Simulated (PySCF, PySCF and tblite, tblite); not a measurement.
# C5H9FO: conformers and averaged spectra, part 2 of 3

PySCF and tblite. Atoms count from 0.

### Step 9. Shieldings, conformer 2: PBE0/pcSseg-1

Job settings and geometry (Å):

```
{"job": {"xc": "PBE0", "basis": "pcSseg-1", "kind": "nmr", "pop": false}, "charge": 0, "multiplicity": 1}
F     -1.744217    -0.720192    -1.125521
C     -1.352359    -0.036052     0.010102
C     -0.364981    -0.893479     0.781052
C      0.953280    -0.985979     0.021067
C      1.443579     0.409401    -0.331728
O      0.487144     1.117193    -1.079140
C     -0.724441     1.283293    -0.402480
H     -2.258477     0.162217     0.610321
H     -0.805624    -1.886596     0.957855
H     -0.202431    -0.429706     1.769487
H      0.796675    -1.551280    -0.911112
H      1.714226    -1.520829     0.610853
H      2.354704     0.370460    -0.946416
H      1.690698     0.967918     0.597516
H     -1.403323     1.817758    -1.082903
H     -0.592054     1.904817     0.509637
```

Standard output:

```text
coarse grid: 13184 points
cycle   1  E = -370.4109409780  dE =  9.105e-01  |g| = 6.901e-01  |ddm| = 3.395e+00
cycle   2  E = -370.3219003476  dE =  8.904e-02  |g| = 1.015e+00  |ddm| = 1.416e+00
cycle   3  E = -370.4965693979  dE = -1.747e-01  |g| = 7.866e-02  |ddm| = 9.276e-01
cycle   4  E = -370.4975234651  dE = -9.541e-04  |g| = 3.683e-02  |ddm| = 7.424e-02
cycle   5  E = -370.4978194361  dE = -2.960e-04  |g| = 7.283e-03  |ddm| = 3.231e-02
cycle   6  E = -370.4978293181  dE = -9.882e-06  |g| = 1.546e-03  |ddm| = 6.416e-03
final grid: 127200 points
cycle   7  E = -370.5578942600  dE = -3.295e-05  |g| = 1.219e-02  |ddm| = 2.403e-02
cycle   8  E = -370.5578631874  dE =  3.107e-05  |g| = 1.802e-02  |ddm| = 1.936e-02
cycle   9  E = -370.5579224715  dE = -5.928e-05  |g| = 1.125e-03  |ddm| = 1.203e-02
cycle  10  E = -370.5579227359  dE = -2.644e-07  |g| = 2.509e-04  |ddm| = 1.306e-03
cycle  11  E = -370.5579227484  dE = -1.247e-08  |g| = 4.153e-05  |ddm| = 2.439e-04
cycle  12  E = -370.5579227487  dE = -3.416e-10  |g| = 1.447e-05  |ddm| = 5.268e-05
converged SCF energy = -370.5579227487

GIAO shielding tensors (ppm)
atom      isotropic    diamagn.    paramagn.     s11        s22        s33       span
  0 F      388.206     475.012     -86.806    326.885    414.791    422.942     96.057
  1 C       98.293     244.123    -145.829     65.071     78.819    150.991     85.920
  2 C      153.820     247.934     -94.114    142.404    154.733    164.323     21.919
  3 C      161.673     247.689     -86.016    147.848    165.965    171.205     23.357
  4 C      115.669     244.067    -128.398     92.365    102.492    152.150     59.785
  5 O      303.730     394.283     -90.552    256.867    314.182    340.141     83.274
  6 C      112.894     244.340    -131.447     91.807    104.754    142.121     50.314
  7 H       27.169      29.492      -2.323     23.500     26.882     31.126      7.626
  8 H       29.263      29.397      -0.133     25.419     26.940     35.431     10.012
  9 H       30.018      30.628      -0.611     27.058     27.684     35.312      8.254
 10 H       29.153      29.774      -0.622     25.647     27.615     34.196      8.549
 11 H       30.300      29.425       0.875     26.011     27.739     37.149     11.139
 12 H       27.389      28.126      -0.738     23.000     26.400     32.766      9.767
 13 H       28.089      29.324      -1.234     23.347     27.796     33.124      9.777
 14 H       27.178      27.819      -0.641     23.145     25.885     32.505      9.359
 15 H       28.105      29.333      -1.229     24.122     27.168     33.024      8.902
```

Run time: 34 s. Hardware: 1 thread of AMD EPYC, shared host; peak memory 0.97 GiB.

This run: HOMO -7.38 eV, LUMO 1.25 eV; dipole 2.58 D.

### Step 10. Single-point energy, conformer 2: PBE0/def2-TZVP

The job, as its differences from that of step 9:

```diff
@@ -1,2 +1,2 @@
-{"job": {"xc": "PBE0", "basis": "pcSseg-1", "kind": "nmr", "pop": false}, "charge": 0, "multiplicity": 1}
+{"job": {"xc": "PBE0", "basis": "def2-TZVP", "kind": "sp"}, "charge": 0, "multiplicity": 1}
 F     -1.744217    -0.720192    -1.125521
```

Standard output:

```text
coarse grid: 13184 points
cycle   1  E = -370.6567461477  dE =  9.022e-01  |g| = 7.135e-01  |ddm| = 2.914e+00
cycle   2  E = -370.5443223448  dE =  1.124e-01  |g| = 1.094e+00  |ddm| = 1.861e+00
cycle   3  E = -370.7474357519  dE = -2.031e-01  |g| = 8.646e-02  |ddm| = 1.317e+00
cycle   4  E = -370.7485338156  dE = -1.098e-03  |g| = 4.254e-02  |ddm| = 8.306e-02
cycle   5  E = -370.7489190544  dE = -3.852e-04  |g| = 9.357e-03  |ddm| = 3.815e-02
cycle   6  E = -370.7489353504  dE = -1.630e-05  |g| = 1.907e-03  |ddm| = 9.430e-03
cycle   7  E = -370.7489358779  dE = -5.276e-07  |g| = 6.885e-04  |ddm| = 1.936e-03
final grid: 127200 points
cycle   8  E = -370.7422095095  dE = -8.202e-05  |g| = 1.145e-02  |ddm| = 7.266e-02
cycle   9  E = -370.7421829449  dE =  2.656e-05  |g| = 1.670e-02  |ddm| = 1.756e-02
cycle  10  E = -370.7422346723  dE = -5.173e-05  |g| = 1.308e-03  |ddm| = 1.091e-02
cycle  11  E = -370.7422349785  dE = -3.062e-07  |g| = 4.148e-04  |ddm| = 1.842e-03
cycle  12  E = -370.7422350142  dE = -3.568e-08  |g| = 7.246e-05  |ddm| = 5.179e-04
cycle  13  E = -370.7422350151  dE = -9.826e-10  |g| = 2.629e-05  |ddm| = 9.424e-05
converged SCF energy = -370.7422350151
```

It took 41 s on 1 thread of AMD EPYC, shared host; peak memory 1 GiB.

Key values: HOMO -7.38 eV, LUMO 1.04 eV; dipole 2.49 D.

### Step 11. Shieldings, conformer 3: PBE0/pcSseg-1

Job settings and geometry (Å):

```
{"job": {"xc": "PBE0", "basis": "pcSseg-1", "kind": "nmr", "pop": false}, "charge": 0, "multiplicity": 1}
F      1.715019    -0.708859     1.361229
C      1.379791    -0.048821     0.190811
C      0.498852    -0.944754    -0.661434
C     -0.924459    -0.910007    -0.124430
C     -1.469580     0.521687    -0.231437
O     -0.437362     1.476855    -0.321732
C      0.615352     1.231195     0.564417
H      2.325442     0.177228    -0.328576
H      0.918480    -1.961586    -0.649352
H      0.526672    -0.587925    -1.702956
H     -0.905727    -1.242931     0.925526
H     -1.578937    -1.610172    -0.663984
H     -2.128731     0.753084     0.628673
H     -2.065933     0.646624    -1.147539
H      0.256682     1.101597     1.605578
H      1.266838     2.115729     0.543796
```

Standard output:

```text
coarse grid: 13184 points
cycle   1  E = -370.4101339107  dE =  8.834e-01  |g| = 6.725e-01  |ddm| = 3.403e+00
cycle   2  E = -370.3421281305  dE =  6.801e-02  |g| = 9.441e-01  |ddm| = 1.264e+00
cycle   3  E = -370.4896127295  dE = -1.475e-01  |g| = 7.387e-02  |ddm| = 8.137e-01
cycle   4  E = -370.4904587254  dE = -8.460e-04  |g| = 3.513e-02  |ddm| = 7.424e-02
cycle   5  E = -370.4907185738  dE = -2.598e-04  |g| = 6.715e-03  |ddm| = 3.161e-02
cycle   6  E = -370.4907260877  dE = -7.514e-06  |g| = 2.104e-03  |ddm| = 6.198e-03
final grid: 127200 points
cycle   7  E = -370.5510241694  dE = -4.136e-05  |g| = 1.160e-02  |ddm| = 2.796e-02
cycle   8  E = -370.5509967211  dE =  2.745e-05  |g| = 1.703e-02  |ddm| = 1.949e-02
cycle   9  E = -370.5510499584  dE = -5.324e-05  |g| = 1.007e-03  |ddm| = 1.198e-02
cycle  10  E = -370.5510501640  dE = -2.056e-07  |g| = 2.844e-04  |ddm| = 1.210e-03
cycle  11  E = -370.5510501809  dE = -1.687e-08  |g| = 5.758e-05  |ddm| = 2.853e-04
cycle  12  E = -370.5510501814  dE = -4.641e-10  |g| = 2.937e-05  |ddm| = 5.994e-05
converged SCF energy = -370.5510501814

GIAO shielding tensors (ppm)
atom      isotropic    diamagn.    paramagn.     s11        s22        s33       span
  0 F      385.592     473.981     -88.389    328.273    388.334    440.170    111.898
  1 C       96.379     245.569    -149.190     61.094     79.690    148.353     87.260
  2 C      158.176     247.685     -89.509    144.930    161.873    167.725     22.794
  3 C      166.610     249.655     -83.045    157.869    165.015    176.945     19.075
  4 C      119.239     241.886    -122.647     94.609    102.140    160.968     66.359
  5 O      320.907     394.988     -74.080    268.618    330.527    363.577     94.959
  6 C      115.265     244.649    -129.384     88.181    105.756    151.858     63.677
  7 H       26.493      29.552      -3.059     23.273     25.978     30.227      6.954
  8 H       29.529      29.443       0.085     25.441     27.417     35.728     10.288
  9 H       29.677      30.338      -0.660     26.152     27.055     35.825      9.673
 10 H       29.526      30.815      -1.288     26.147     27.683     34.750      8.603
 11 H       29.993      29.684       0.309     25.778     27.367     36.834     11.056
 12 H       27.576      28.334      -0.758     22.620     27.020     33.088     10.468
 13 H       27.566      28.491      -0.926     22.539     26.586     33.572     11.033
 14 H       28.160      29.315      -1.155     24.287     27.754     32.440      8.153
 15 H       27.244      28.162      -0.919     22.929     26.476     32.326      9.397
```

Run time: 33 s. Hardware: 1 thread of AMD EPYC, shared host; peak memory 0.97 GiB.

Key values: HOMO -7.36 eV, LUMO 1.32 eV; dipole 1.10 D.

### Step 12. Single-point energy, conformer 3: PBE0/def2-TZVP

The job, as its differences from that of step 11:

```diff
@@ -1,2 +1,2 @@
-{"job": {"xc": "PBE0", "basis": "pcSseg-1", "kind": "nmr", "pop": false}, "charge": 0, "multiplicity": 1}
+{"job": {"xc": "PBE0", "basis": "def2-TZVP", "kind": "sp"}, "charge": 0, "multiplicity": 1}
 F      1.715019    -0.708859     1.361229
```

Standard output:

```text
coarse grid: 13184 points
cycle   1  E = -370.6548169931  dE =  8.760e-01  |g| = 6.963e-01  |ddm| = 2.977e+00
cycle   2  E = -370.5677720010  dE =  8.704e-02  |g| = 1.018e+00  |ddm| = 1.936e+00
cycle   3  E = -370.7394775501  dE = -1.717e-01  |g| = 8.035e-02  |ddm| = 1.318e+00
cycle   4  E = -370.7404016738  dE = -9.241e-04  |g| = 4.101e-02  |ddm| = 8.344e-02
cycle   5  E = -370.7407465014  dE = -3.448e-04  |g| = 8.856e-03  |ddm| = 3.903e-02
cycle   6  E = -370.7407595140  dE = -1.301e-05  |g| = 2.500e-03  |ddm| = 8.848e-03
cycle   7  E = -370.7407605378  dE = -1.024e-06  |g| = 6.295e-04  |ddm| = 2.725e-03
final grid: 127200 points
cycle   8  E = -370.7348402802  dE = -9.627e-05  |g| = 1.111e-02  |ddm| = 8.033e-02
cycle   9  E = -370.7348167633  dE =  2.352e-05  |g| = 1.592e-02  |ddm| = 1.743e-02
cycle  10  E = -370.7348647095  dE = -4.795e-05  |g| = 1.229e-03  |ddm| = 1.087e-02
cycle  11  E = -370.7348649541  dE = -2.445e-07  |g| = 4.286e-04  |ddm| = 1.801e-03
cycle  12  E = -370.7348649914  dE = -3.734e-08  |g| = 9.044e-05  |ddm| = 5.251e-04
cycle  13  E = -370.7348649928  dE = -1.383e-09  |g| = 3.869e-05  |ddm| = 1.281e-04
cycle  14  E = -370.7348649930  dE = -2.234e-10  |g| = 6.898e-06  |ddm| = 4.023e-05
converged SCF energy = -370.7348649930
```

Run time: 39 s. Hardware: 1 thread of AMD EPYC, shared host; peak memory 1 GiB.

In short: HOMO -7.35 eV, LUMO 1.14 eV; dipole 1.10 D.

### Step 13. Couplings, conformer 1: B3LYP/pcJ-1+pcSseg-1

Job settings and geometry (Å):

```
{"job": {"xc": "B3LYP", "basis": {"default": "pcSseg-1", "H": "pcJ-1", "F": "pcJ-1"}, "nuclei": ["H", "F", "P", "Si", "B"], "kind": "j"}, "charge": 0, "multiplicity": 1}
F      1.483072     2.104575    -0.237692
C      0.666755     1.130802     0.293805
C     -0.559628     0.939148    -0.573894
C     -1.355235    -0.266781    -0.082486
C     -0.446146    -1.478586     0.050447
O      0.655788    -1.207227     0.880421
C      1.455427    -0.167414     0.392144
H      0.369352     1.449816     1.309416
H     -0.213581     0.769272    -1.608816
H     -1.169943     1.855630    -0.582676
H     -2.188477    -0.490473    -0.767637
H     -1.798577    -0.048408     0.903742
H     -0.095110    -1.796943    -0.954257
H     -0.977303    -2.329040     0.502484
H      1.859227    -0.405090    -0.614824
H      2.306780    -0.050335     1.078412
```

Standard output:

```text
coarse grid: 13184 points
cycle   1  E = -370.8285141881  dE =  8.310e-01  |g| = 7.324e-01  |ddm| = 3.053e+00
cycle   2  E = -370.7215994830  dE =  1.069e-01  |g| = 1.095e+00  |ddm| = 1.547e+00
cycle   3  E = -370.9211090294  dE = -1.995e-01  |g| = 1.036e-01  |ddm| = 1.032e+00
cycle   4  E = -370.9227859393  dE = -1.677e-03  |g| = 4.926e-02  |ddm| = 1.043e-01
cycle   5  E = -370.9232559405  dE = -4.700e-04  |g| = 8.515e-03  |ddm| = 4.039e-02
cycle   6  E = -370.9232655166  dE = -9.576e-06  |g| = 3.623e-03  |ddm| = 7.635e-03
cycle   7  E = -370.9232679220  dE = -2.405e-06  |g| = 5.480e-04  |ddm| = 3.007e-03
final grid: 127200 points
cycle   8  E = -370.9943936133  dE = -7.686e-05  |g| = 8.469e-03  |ddm| = 2.367e-02
cycle   9  E = -370.9943759908  dE =  1.762e-05  |g| = 1.315e-02  |ddm| = 1.439e-02
cycle  10  E = -370.9944075101  dE = -3.152e-05  |g| = 7.953e-04  |ddm| = 8.913e-03
cycle  11  E = -370.9944076128  dE = -1.027e-07  |g| = 3.273e-04  |ddm| = 9.604e-04
cycle  12  E = -370.9944076342  dE = -2.140e-08  |g| = 6.761e-05  |ddm| = 3.240e-04
cycle  13  E = -370.9944076349  dE = -6.976e-10  |g| = 3.285e-05  |ddm| = 7.711e-05
cycle  14  E = -370.9944076351  dE = -1.678e-10  |g| = 3.522e-06  |ddm| = 2.509e-05
converged SCF energy = -370.9944076351

Indirect spin-spin couplings (Hz)
  i      j    bonds     total        FC       PSO       DSO        SD
  0 F    7 H    2     56.687    51.631     9.204    -0.870    -3.278
  0 F    8 H    3     11.704    10.961     1.000     0.227    -0.484
  0 F    9 H    3      4.711     3.850     1.368    -0.182    -0.323
  0 F   10 H    4      3.221     3.253     1.147    -1.286     0.107
  0 F   11 H    4     -1.905    -1.749     0.813    -1.103     0.133
  0 F   12 H    5     -0.191     0.013     0.661    -0.760    -0.105
  0 F   13 H    5      4.407     4.838     1.027    -1.444    -0.014
  0 F   14 H    3      3.593     3.214     0.659     0.247    -0.527
  0 F   15 H    3      0.506    -0.044     1.104    -0.078    -0.475
  7 H    8 H    3     11.477    11.893     2.189    -2.605         -
  7 H    9 H    3      5.457     5.468    -0.118     0.106         -
  7 H   10 H    4     -0.828    -0.618     1.248    -1.459         -
  7 H   12 H    5     -0.291    -0.008     1.323    -1.606         -
  7 H   13 H    5     -0.225    -0.013     0.907    -1.119         -
  7 H   14 H    3     10.440    10.849     2.183    -2.593         -
  7 H   15 H    3      5.777     5.744    -0.157     0.190         -
  8 H    9 H    2    -13.646   -13.677     1.699    -1.669         -
  8 H   10 H    3      4.952     4.985     0.011    -0.044         -
  8 H   11 H    3     14.934    15.296     2.185    -2.547         -
  8 H   13 H    4     -0.500    -0.245     1.268    -1.523         -
  8 H   15 H    4     -0.546    -0.287     1.327    -1.586         -
  9 H   10 H    3      3.450     3.553     0.322    -0.425         -
  9 H   11 H    3      4.253     4.284     0.036    -0.067         -
  9 H   12 H    4     -0.727    -0.511     1.270    -1.487         -
  9 H   13 H    4      1.428     1.654     1.486    -1.712         -
  9 H   14 H    4     -0.688    -0.459     1.323    -1.553         -
  9 H   15 H    4      2.112     2.382     1.585    -1.855         -
 10 H   11 H    2    -15.207   -15.204     1.900    -1.903         -
 10 H   12 H    3      2.470     2.478     0.038    -0.046         -
 10 H   13 H    3      1.539     1.625     0.338    -0.424         -
 10 H   14 H    5     -0.245    -0.055     0.856    -1.046         -
 10 H   15 H    5      0.303     0.602     1.563    -1.861         -
 11 H   12 H    3     13.167    13.581     2.207    -2.621         -
 11 H   13 H    3      5.383     5.411    -0.004    -0.024         -
 11 H   14 H    5     -0.348    -0.062     1.342    -1.628         -
 11 H   15 H    5     -0.154     0.079     0.970    -1.203         -
 12 H   13 H    2    -12.989   -12.881     1.707    -1.815         -
 12 H   14 H    4      0.268    -0.001    -1.600     1.870         -
 12 H   15 H    4     -0.746    -0.445     1.408    -1.709         -
 13 H   14 H    4     -0.693    -0.390     1.414    -1.717         -
 14 H   15 H    2    -12.284   -12.225     1.511    -1.571         -
```

Run time: 71 s. Hardware: 1 thread of AMD EPYC, shared host; peak memory 0.96 GiB.

This run: HOMO -7.24 eV, LUMO 1.03 eV; dipole 1.80 D.

### Step 14. Couplings, conformer 2: B3LYP/pcJ-1+pcSseg-1

Job settings and geometry (Å):

```
{"job": {"xc": "B3LYP", "basis": {"default": "pcSseg-1", "H": "pcJ-1", "F": "pcJ-1"}, "nuclei": ["H", "F", "P", "Si", "B"], "kind": "j"}, "charge": 0, "multiplicity": 1}
F     -1.744217    -0.720192    -1.125521
C     -1.352359    -0.036052     0.010102
C     -0.364981    -0.893479     0.781052
C      0.953280    -0.985979     0.021067
C      1.443579     0.409401    -0.331728
O      0.487144     1.117193    -1.079140
C     -0.724441     1.283293    -0.402480
H     -2.258477     0.162217     0.610321
H     -0.805624    -1.886596     0.957855
H     -0.202431    -0.429706     1.769487
H      0.796675    -1.551280    -0.911112
H      1.714226    -1.520829     0.610853
H      2.354704     0.370460    -0.946416
H      1.690698     0.967918     0.597516
H     -1.403323     1.817758    -1.082903
H     -0.592054     1.904817     0.509637
```

Standard output:

```text
coarse grid: 13184 points
cycle   1  E = -370.8185764828  dE =  8.425e-01  |g| = 7.640e-01  |ddm| = 3.051e+00
cycle   2  E = -370.6702716587  dE =  1.483e-01  |g| = 1.213e+00  |ddm| = 1.788e+00
cycle   3  E = -370.9215060336  dE = -2.512e-01  |g| = 1.037e-01  |ddm| = 1.251e+00
cycle   4  E = -370.9231528189  dE = -1.647e-03  |g| = 5.008e-02  |ddm| = 1.032e-01
cycle   5  E = -370.9236851731  dE = -5.324e-04  |g| = 9.789e-03  |ddm| = 4.332e-02
cycle   6  E = -370.9237020818  dE = -1.691e-05  |g| = 2.469e-03  |ddm| = 8.691e-03
cycle   7  E = -370.9237030857  dE = -1.004e-06  |g| = 5.547e-04  |ddm| = 2.028e-03
final grid: 127200 points
cycle   8  E = -370.9936338027  dE = -7.231e-05  |g| = 8.673e-03  |ddm| = 2.181e-02
cycle   9  E = -370.9936157201  dE =  1.808e-05  |g| = 1.336e-02  |ddm| = 1.431e-02
cycle  10  E = -370.9936483518  dE = -3.263e-05  |g| = 9.081e-04  |ddm| = 8.781e-03
cycle  11  E = -370.9936484972  dE = -1.454e-07  |g| = 3.549e-04  |ddm| = 1.201e-03
cycle  12  E = -370.9936485219  dE = -2.465e-08  |g| = 7.023e-05  |ddm| = 3.550e-04
cycle  13  E = -370.9936485226  dE = -7.242e-10  |g| = 3.238e-05  |ddm| = 7.409e-05
cycle  14  E = -370.9936485228  dE = -1.623e-10  |g| = 3.643e-06  |ddm| = 2.379e-05
converged SCF energy = -370.9936485228

Indirect spin-spin couplings (Hz)
  i      j    bonds     total        FC       PSO       DSO        SD
  0 F    7 H    2     54.082    49.451     8.863    -0.838    -3.393
  0 F    8 H    3     10.379     9.159     1.512     0.190    -0.482
  0 F    9 H    3     39.389    40.890     0.591    -1.898    -0.194
  0 F   10 H    4      0.574     0.679    -1.138     1.173    -0.140
  0 F   11 H    4      0.178     0.407     1.174    -1.250    -0.152
  0 F   12 H    5     -0.251    -0.192     1.030    -1.007    -0.082
  0 F   13 H    5      1.262     1.090     1.640    -1.353    -0.114
  0 F   14 H    3     13.673    12.534     1.406     0.250    -0.517
  0 F   15 H    3     37.364    38.939     0.555    -1.894    -0.235
  7 H    8 H    3      3.735     3.817     0.176    -0.258         -
  7 H    9 H    3      2.673     2.643    -0.236     0.265         -
  7 H   10 H    4     -0.911    -0.629     1.482    -1.764         -
  7 H   11 H    4      0.613     0.846     1.487    -1.720         -
  7 H   12 H    5      0.536     0.853     1.581    -1.897         -
  7 H   13 H    5     -0.204    -0.014     0.792    -0.982         -
  7 H   14 H    3      2.249     2.280     0.144    -0.175         -
  7 H   15 H    3      1.273     1.198    -0.304     0.379         -
  8 H    9 H    2    -15.416   -15.433     1.784    -1.767         -
  8 H   10 H    3      4.395     4.414    -0.070     0.050         -
  8 H   11 H    3      2.828     2.928     0.314    -0.414         -
  8 H   12 H    4      1.882     2.112     1.502    -1.732         -
  8 H   13 H    4     -0.688    -0.473     1.272    -1.487         -
  8 H   14 H    4      2.643     2.917     1.606    -1.881         -
  8 H   15 H    4     -0.276    -0.050     1.295    -1.521         -
  9 H   10 H    3     14.874    15.242     2.187    -2.556         -
  9 H   11 H    3      5.039     5.070     0.065    -0.096         -
  9 H   12 H    4     -0.555    -0.298     1.274    -1.530         -
  9 H   14 H    4      0.195     0.459     1.315    -1.579         -
  9 H   15 H    4      0.904     0.731    -1.167     1.340         -
 10 H   11 H    2    -14.752   -14.757     1.863    -1.858         -
 10 H   12 H    3      4.956     4.979    -0.007    -0.017         -
 10 H   13 H    3     13.321    13.725     2.176    -2.580         -
 10 H   15 H    5     -0.352    -0.052     1.364    -1.664         -
 11 H   12 H    3      1.932     2.009     0.278    -0.356         -
 11 H   13 H    3      2.225     2.237     0.079    -0.091         -
 11 H   14 H    5      0.652     0.955     1.589    -1.893         -
 11 H   15 H    5     -0.287    -0.081     0.942    -1.148         -
 12 H   13 H    2    -12.885   -12.782     1.676    -1.780         -
 12 H   14 H    4      0.153     0.445     1.708    -2.000         -
 12 H   15 H    4     -0.750    -0.444     1.437    -1.743         -
 13 H   14 H    4     -0.847    -0.544     1.462    -1.765         -
 13 H   15 H    4      0.531     0.301    -1.446     1.676         -
 14 H   15 H    2    -14.189   -14.114     1.600    -1.676         -
```

Run time: 70 s. Hardware: 1 thread of AMD EPYC, shared host; peak memory 0.96 GiB.

Key values: HOMO -7.13 eV, LUMO 0.92 eV; dipole 2.55 D.

(Continued in part 3 of 3.)
